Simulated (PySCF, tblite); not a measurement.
# C₆H₁₃BOS: geometry, infrared bands and NMR shifts

Aim: predict the infrared bands and NMR shifts of C₆H₁₃BOS (`CCB1O[C@@H](CC)CS1`).

The runs use tblite 0.8.0 and PySCF 2.14.0, with density-fitted response routines of our own; the level of theory stands in each step. All values are computed, except where a source is named. Atoms are numbered from 0 throughout.

**1. The molecule as given**

22 atoms, charge 0, multiplicity 1; geometry from: force field or distance geometry start.

Bonds of the start (Å): C0–C1 1.50, C1–B2 1.61, B2–O3 1.46, O3–C4 1.36, C4–C5 1.48, C5–C6 1.54, C4–C7 1.53, C7–S8 1.84, S8–B2 1.91, C0–H9 1.12, C0–H10 1.12, C0–H11 1.10, C1–H12 1.10, C1–H13 1.10, C4–H14 1.13, C5–H15 1.14, C5–H16 1.08, C6–H17 1.12, C6–H18 1.10, C6–H19 1.10, C7–H20 1.09, C7–H21 1.09.

**2. Geometry optimisation with GFN2-xTB**

Job settings and geometry (Å):

```
{"job": {"kind": "relax", "xc": "GFN2-xTB", "basis": "xTB"}, "charge": 0, "multiplicity": 1}
C     -3.436500    -0.662000     0.790000
C     -2.695200     0.139100    -0.238400
B     -1.112300    -0.158800    -0.219100
O     -0.293100     0.501800     0.797900
C      0.992400     0.569000     0.358500
C      1.728500    -0.718500     0.300800
C      3.165900    -0.567900    -0.217400
C      1.011400     1.358800    -0.949900
S     -0.168300     0.260400    -1.828100
H     -4.023300     0.022200     1.451400
H     -4.134300    -1.334600     0.229600
H     -2.714600    -1.280300     1.346700
H     -3.120500    -0.028000    -1.244200
H     -2.847700     1.210800    -0.021100
H      1.542900     1.229800     1.093700
H      1.871300    -1.042200     1.387900
H      1.235900    -1.556100    -0.181400
H      3.741900    -1.519300    -0.115400
H      3.100600    -0.361000    -1.299600
H      3.631000     0.240600     0.360800
H      0.520000     2.321000    -0.779000
H      1.993800     1.394500    -1.425000
```

Run with:

```sh
$ OMP_NUM_THREADS=1 python probes_run.py task.json out
```

This one command runs all jobs of the session in turn.

The log of the run:

```text
step      E/eV     max force
  0    -762.77532    4.185
  1    -763.44623    2.956
  2    -763.73649    2.071
  3    -763.92629    1.099
  4    -764.02507    0.514
  5    -764.04697    0.447
  6    -764.08299    0.393
  7    -764.10095    0.337
  8    -764.11958    0.290
  9    -764.13125    0.269
 10    -764.14302    0.288
 11    -764.15312    0.280
 12    -764.16380    0.247
 13    -764.17504    0.253
 14    -764.18804    0.314
 15    -764.20202    0.316
 16    -764.21469    0.264
 17    -764.22483    0.249
 18    -764.23353    0.233
 19    -764.24186    0.278
 20    -764.25034    0.240
 21    -764.25894    0.264
 22    -764.26744    0.245
 23    -764.27551    0.215
 24    -764.28272    0.205
 25    -764.28910    0.170
 26    -764.29583    0.206
 27    -764.30466    0.254
 28    -764.31602    0.359
 29    -764.32784    0.317
 30    -764.33721    0.186
 31    -764.34364    0.137
 32    -764.34422    0.378
 33    -764.35101    0.203
 34    -764.35426    0.148
 35    -764.36136    0.145
 36    -764.36495    0.175
 37    -764.37050    0.151
 38    -764.37484    0.118
 39    -764.37883    0.128
 40    -764.38316    0.139
 41    -764.38836    0.174
 42    -764.39271    0.168
 43    -764.39411    0.194
 44    -764.39722    0.132
 45    -764.39943    0.101
 46    -764.40247    0.089
 47    -764.40545    0.086
 48    -764.40761    0.092
 49    -764.40916    0.082
 50    -764.41057    0.066
 51    -764.41162    0.059
 52    -764.41237    0.073
 53    -764.41321    0.087
 54    -764.41468    0.106
 55    -764.41726    0.121
 56    -764.42104    0.162
 57    -764.42554    0.196
 58    -764.43123    0.197
 59    -764.43838    0.206
 60    -764.44567    0.224
 61    -764.45339    0.264
 62    -764.45858    0.320
 63    -764.46932    0.217
 64    -764.47801    0.176
 65    -764.48422    0.193
 66    -764.48994    0.135
 67    -764.49332    0.227
 68    -764.49765    0.152
 69    -764.50153    0.139
 70    -764.50589    0.129
 71    -764.50794    0.106
 72    -764.50962    0.102
 73    -764.51115    0.085
 74    -764.51247    0.094
 75    -764.51387    0.067
 76    -764.51480    0.066
 77    -764.51581    0.066
 78    -764.51643    0.056
 79    -764.51691    0.052
 80    -764.51731    0.045
 81    -764.51775    0.045
 82    -764.51814    0.035
 83    -764.51847    0.035
 84    -764.51885    0.041
 85    -764.51932    0.045
 86    -764.51979    0.043
 87    -764.52019    0.043
 88    -764.52055    0.036
 89    -764.52097    0.041
 90    -764.52148    0.048
 91    -764.52203    0.041
 92    -764.52256    0.045
 93    -764.52307    0.044
 94    -764.52362    0.053
 95    -764.52419    0.056
 96    -764.52470    0.044
 97    -764.52507    0.042
 98    -764.52532    0.040
 99    -764.52551    0.034
100    -764.52565    0.024
101    -764.52580    0.020
102    -764.52591    0.021
103    -764.52601    0.024
104    -764.52609    0.022
105    -764.52617    0.025
106    -764.52628    0.022
107    -764.52643    0.028
108    -764.52657    0.027
109    -764.52666    0.023
110    -764.52673    0.018
111    -764.52680    0.015
112    -764.52685    0.015
113    -764.52687    0.009
```

The steps of the relaxation: (not every step is listed)

```tsv
step	energy from step 0 (eV)	largest force (eV/Å)
0	0.0000	4.1848
1	-0.6709	2.9565
2	-0.9612	2.0707
3	-1.1510	1.0989
4	-1.2498	0.5140
5	-1.2717	0.4472
6	-1.3077	0.3926
7	-1.3256	0.3366
8	-1.3443	0.2899
18	-1.4582	0.2325
28	-1.5407	0.3593
38	-1.5995	0.1180
48	-1.6323	0.0922
58	-1.6559	0.1973
68	-1.7223	0.1516
78	-1.7411	0.0560
88	-1.7452	0.0357
98	-1.7500	0.0402
108	-1.7513	0.0271
109	-1.7513	0.0226
110	-1.7514	0.0182
111	-1.7515	0.0154
112	-1.7515	0.0146
113	-1.7516	0.0088
```

Distances of close pairs at the start and the end, largest changes first:

```tsv
bond	before (Å)	after (Å)	change (Å)
B2–O3	1.463	1.334	-0.130
B2–S8	1.912	1.816	-0.096
O3–C4	1.360	1.415	+0.054
C5–H15	1.143	1.092	-0.051
C4–C5	1.484	1.533	+0.049
C4–H14	1.131	1.099	-0.033
C0–H10	1.120	1.088	-0.032
C0–H9	1.118	1.087	-0.031
```

The end geometry stands in the next job.

**3. Harmonic vibrations with GFN2-xTB**

Job settings and geometry (Å):

```
{"job": {"kind": "ir", "xc": "GFN2-xTB", "basis": "xTB"}, "charge": 0, "multiplicity": 1}
C     -3.210013    -0.640176     0.985737
C     -2.871185     0.072462    -0.324846
B     -1.337603     0.440573    -0.477664
O     -0.425371     0.175154     0.458754
C      0.924930     0.503217     0.193549
C      1.742095    -0.792134     0.127349
C      3.242024    -0.536143     0.181669
C      1.016178     1.324941    -1.105533
S     -0.621825     1.279343    -1.920457
H     -2.928871    -0.022794     1.834775
H     -4.275383    -0.851424     1.046484
H     -2.665236    -1.577769     1.058408
H     -3.182754    -0.555523    -1.163661
H     -3.474425     0.981116    -0.401804
H      1.274241     1.104645     1.043908
H      1.444733    -1.413994     0.974298
H      1.479773    -1.326862    -0.788487
H      3.782249    -1.477990     0.133733
H      3.565827     0.085745    -0.649529
H      3.508933    -0.032717     1.108264
H      1.258671     2.369681    -0.915582
H      1.742600     0.910036    -1.800999
```

The log of the run:

```text
mode    cm-1     km/mol
  1     -24.9      1.83
  2      18.6      0.36
  3      89.6      1.09
  4      94.1      0.10
  5     139.7      0.61
  6     191.9      0.45
  7     203.2      0.45
  8     260.5      0.60
  9     310.1      2.93
 10     365.1      4.54
 11     394.8      0.12
 12     435.8     13.90
 13     470.3      0.79
 14     623.4      5.21
 15     645.1      6.65
 16     755.7     51.59
 17     764.0      3.35
 18     815.1      5.67
 19     838.7      1.05
 20     910.7     35.12
 21     943.6    186.92
 22     992.6     19.45
 23     995.6      7.21
 24    1003.6      3.46
 25    1047.2     15.72
 26    1065.1      2.25
 27    1091.0     30.93
 28    1096.5      2.91
 29    1124.6      8.20
 30    1175.1      2.04
 31    1218.2      1.51
 32    1234.4      1.67
 33    1236.2      8.85
 34    1250.6     77.45
 35    1297.4      7.60
 36    1310.4     31.14
 37    1315.5    174.42
 38    1347.2     24.47
 39    1413.1      0.12
 40    1417.5      4.21
 41    1453.1      1.01
 42    1477.3      3.49
 43    1488.6      1.39
 44    1500.7      1.72
 45    1500.8      4.85
 46    1502.9      2.83
 47    1508.1      4.37
 48    2890.7     35.37
 49    2953.8     27.28
 50    2975.4     16.83
 51    2976.4     35.51
 52    2989.3      5.64
 53    2990.5     26.53
 54    3009.8      6.93
 55    3026.5     52.28
 56    3035.0     41.46
 57    3039.6     33.73
 58    3041.8     43.79
 59    3047.9     23.74
 60    3048.4     25.85
```

The strongest bands and the atoms that carry them (share of the mass-weighted mode):

```tsv
cm⁻¹	km/mol	atoms
756	51.6	H13 23 %, H12 23 %, C1 18 %, B2 13 %
944	186.9	B2 51 %, O3 11 %
1251	77.5	H14 42 %, B2 18 %, C4 12 %
1316	174.4	B2 31 %, H14 21 %, O3 18 %
2976	35.5	H12 49 %, H13 40 %
3026	52.3	H10 91 %
3035	41.5	H19 71 %, H18 19 %
3042	43.8	H11 51 %, H9 40 %
```

**4. Nuclear shieldings: PBE0/pcSseg-1**

Same as in step 3 but for these lines:

```diff
@@ -1,2 +1,2 @@
-{"job": {"kind": "ir", "xc": "GFN2-xTB", "basis": "xTB"}, "charge": 0, "multiplicity": 1}
+{"job": {"kind": "nmr", "xc": "PBE0", "basis": "pcSseg-1"}, "charge": 0, "multiplicity": 1}
 C     -3.210013    -0.640176     0.985737
```

Level: GIAO PBE0/pcSseg-1 NMR shielding, non-relativistic, gas phase.

The log of the run:

```text
coarse grid: 18376 points
cycle   1  E = -734.0612510509  dE =  1.061e+00  |g| = 6.661e-01  |ddm| = 4.069e+00
cycle   2  E = -733.9788220844  dE =  8.243e-02  |g| = 9.523e-01  |ddm| = 1.302e+00
cycle   3  E = -734.1528459942  dE = -1.740e-01  |g| = 1.372e-01  |ddm| = 8.499e-01
cycle   4  E = -734.1566478926  dE = -3.802e-03  |g| = 3.647e-02  |ddm| = 1.385e-01
cycle   5  E = -734.1569301941  dE = -2.823e-04  |g| = 8.433e-03  |ddm| = 3.330e-02
cycle   6  E = -734.1569470141  dE = -1.682e-05  |g| = 2.569e-03  |ddm| = 1.073e-02
cycle   7  E = -734.1569483523  dE = -1.338e-06  |g| = 6.620e-04  |ddm| = 2.868e-03
final grid: 171248 points
cycle   8  E = -734.2235153487  dE = -4.933e-05  |g| = 1.408e-02  |ddm| = 3.725e-02
cycle   9  E = -734.2234787260  dE =  3.662e-05  |g| = 1.958e-02  |ddm| = 2.449e-02
cycle  10  E = -734.2235582825  dE = -7.956e-05  |g| = 1.811e-03  |ddm| = 1.448e-02
cycle  11  E = -734.2235589403  dE = -6.579e-07  |g| = 3.311e-04  |ddm| = 1.771e-03
cycle  12  E = -734.2235589642  dE = -2.389e-08  |g| = 9.809e-05  |ddm| = 4.352e-04
cycle  13  E = -734.2235589664  dE = -2.169e-09  |g| = 4.017e-05  |ddm| = 1.333e-04
cycle  14  E = -734.2235589668  dE = -3.761e-10  |g| = 5.101e-06  |ddm| = 3.506e-05
converged SCF energy = -734.2235589668

GIAO shielding tensors (ppm)
atom      isotropic    diamagn.    paramagn.     s11        s22        s33       span
  0 C      176.672     245.934     -69.263    169.647    174.591    185.777     16.130
  1 C      174.869     252.218     -77.350    158.391    179.236    186.979     28.588
  2 B       52.614     194.737    -142.123     15.643     62.155     80.044     64.402
  3 O      123.174     397.972    -274.798     -4.007    159.116    214.412    218.420
  4 C       97.617     243.649    -146.032     53.313     88.329    151.209     97.895
  5 C      151.951     249.421     -97.469    135.137    150.752    169.965     34.828
  6 C      174.768     246.109     -71.341    165.975    170.393    187.935     21.960
  7 C      148.320     254.791    -106.471    115.047    156.373    173.541     58.494
  8 S      533.969    1059.602    -525.633    399.765    449.608    752.535    352.770
  9 H       30.620      30.614       0.006     26.036     29.553     36.271     10.234
 10 H       30.764      26.900       3.864     25.430     28.277     38.583     13.153
 11 H       30.670      31.292      -0.623     25.941     29.804     36.265     10.324
 12 H       30.580      30.851      -0.271     25.465     30.444     35.832     10.367
 13 H       30.558      29.943       0.616     25.110     30.436     36.129     11.019
 14 H       27.072      32.609      -5.537     24.061     26.584     30.571      6.510
 15 H       29.784      32.495      -2.712     24.393     30.138     34.820     10.427
 16 H       30.369      33.079      -2.710     26.180     31.275     33.651      7.471
 17 H       30.513      26.939       3.574     25.866     27.401     38.272     12.406
 18 H       30.958      29.181       1.777     25.722     30.880     36.273     10.551
 19 H       30.908      28.705       2.203     26.497     28.714     37.513     11.016
 20 H       28.424      31.799      -3.376     22.300     27.309     35.662     13.361
 21 H       28.919      32.918      -3.999     22.937     28.781     35.040     12.103
```

It took 76 s on 1 thread of Arm Neoverse N1, shared host; peak memory 1.1 GiB.

The references, computed at this level on geometries of the same kind, shield at (ppm): ¹H TMS 31.72, ¹³C TMS 186.9, ¹⁷O H2O 336.1, ¹¹B BF3·OEt2 100.1, ³³S CS2 504. Their shielding less the atom's gives the shift. The references are single molecules in the gas phase, so shifts against H2O, NH3, PH3, H3PO4 or CFCl3 are not on the usual liquid scales and can be off by tens of ppm. Atoms listed in one row are averaged.

```tsv
atoms	environment	σ (ppm)	δ (ppm)	δ scaled to CDCl3
C4	sp3 CH bonded to O	97.6	89.3	85.2
C7	sp3 CH2 bonded to S	148.3	38.6	31.4
C5	sp3 CH2	152.0	35.0	32.2
C6	methyl carbon	174.8	12.2	10.0
C1	sp3 CH2 bonded to B	174.9	12.1	9.9
C0	methyl carbon	176.7	10.3	8.1
H14	hydrogen on an sp3 CH bonded to O	27.07	4.64	4.48
H20	hydrogen on an sp3 CH2 bonded to S	28.42	3.29	3.21
H21	hydrogen on an sp3 CH2 bonded to S	28.92	2.80	2.74
H15	hydrogen on an sp3 CH2	29.78	1.93	1.93
H16	hydrogen on an sp3 CH2	30.37	1.35	1.38
H13	hydrogen on an sp3 CH2 bonded to B	30.56	1.16	1.20
H12	hydrogen on an sp3 CH2 bonded to B	30.58	1.14	1.18
H9, H10, H11	hydrogen on a methyl carbon	30.68	1.03	1.08
H17, H18, H19	hydrogen on a methyl carbon	30.79	0.92	0.98
B2	boron bonded to C, O, S, in a 5-membered ring	52.6	47.5	–
O3	oxygen bonded to C, B, in a 5-membered ring	123.2	212.9	–
S8	sulfur bonded to C, B, in a 5-membered ring	534	-30	–
```

The scaled column applies a straight-line fit of computed shieldings to shifts measured in CDCl3, with any fitted terms for Cl, Br or S neighbours (root-mean-square error 0.16 ppm for H, 1.9 ppm for C).

The run also stored atomic charges by several schemes (e):

```tsv
atoms	Mulliken	IAO	Hirshfeld	ESP fit
C0	-0.28	-0.40	-0.12	-0.38
C1	-0.49	-0.41	-0.14	0.17
B2	0.58	0.23	0.17	0.32
O3	-0.47	-0.37	-0.15	-0.40
C4	0.05	0.09	0.06	0.14
C5	-0.25	-0.26	-0.07	-0.08
C6	-0.27	-0.42	-0.11	-0.30
C7	-0.30	-0.36	-0.08	-0.03
S8	-0.23	0.02	-0.07	-0.35
```

Mayer bond orders: C0–C1 1.07, C1–B2 0.99, B2–O3 1.22, O3–C4 0.86, C4–C5 1.01, C5–C6 1.05, C4–C7 0.99, C7–S8 1.02, S8–B2 1.04.

Ring of atoms B2, O3, C4, C7, S8: NICS(0) -6.1, NICS(1) -3.4, NICS(1)zz -2.8 ppm (means of both faces).

**5. Outcome**

| quantity | value |
| --- | --- |
| strongest single infrared mode (GFN2-xTB) | 944 cm⁻¹, 187 km/mol |
| zero-point energy (GFN2-xTB) | 116.3 kcal/mol |
| ¹³C shifts against TMS (PBE0/pcSseg-1) | 89.3, 38.6, 35.0, 12.2, 12.1, 10.3 ppm |
| ¹H shifts against TMS (PBE0/pcSseg-1, means over atoms taken as alike) | 4.64, 3.29, 2.80, 1.93, 1.35, 1.16, 1.14, 1.03, 0.92 ppm |
| ¹¹B shifts against BF3·OEt2 (PBE0/pcSseg-1) | 47.5 ppm |
| ¹⁷O shifts against H2O (PBE0/pcSseg-1) | 212.9 ppm |
| ³³S shifts against CS2 (PBE0/pcSseg-1) | -30 ppm |

**Reading.** Relaxing lowered the energy by 1.752 eV in 113 steps; the close pair that moved most is B2–O3, from 1.463 to 1.334 Å. The lowest mode is imaginary (25i cm⁻¹), so the xTB geometry is not a minimum. The strongest single mode, at 944 cm⁻¹, moves mainly B2. GFN2-xTB is a fitted tight-binding method: band positions and strengths are rough. Its intensities can rank the bands wrongly. The most deshielded hydrogen is H14 (hydrogen on an sp3 CH bonded to O), at 4.64 ppm: its carbon carries O, an electronegative neighbour. At PBE0/pcSseg-1: Shielding is most anisotropic at S8 (span 353 ppm, paramagnetic term -526 ppm).
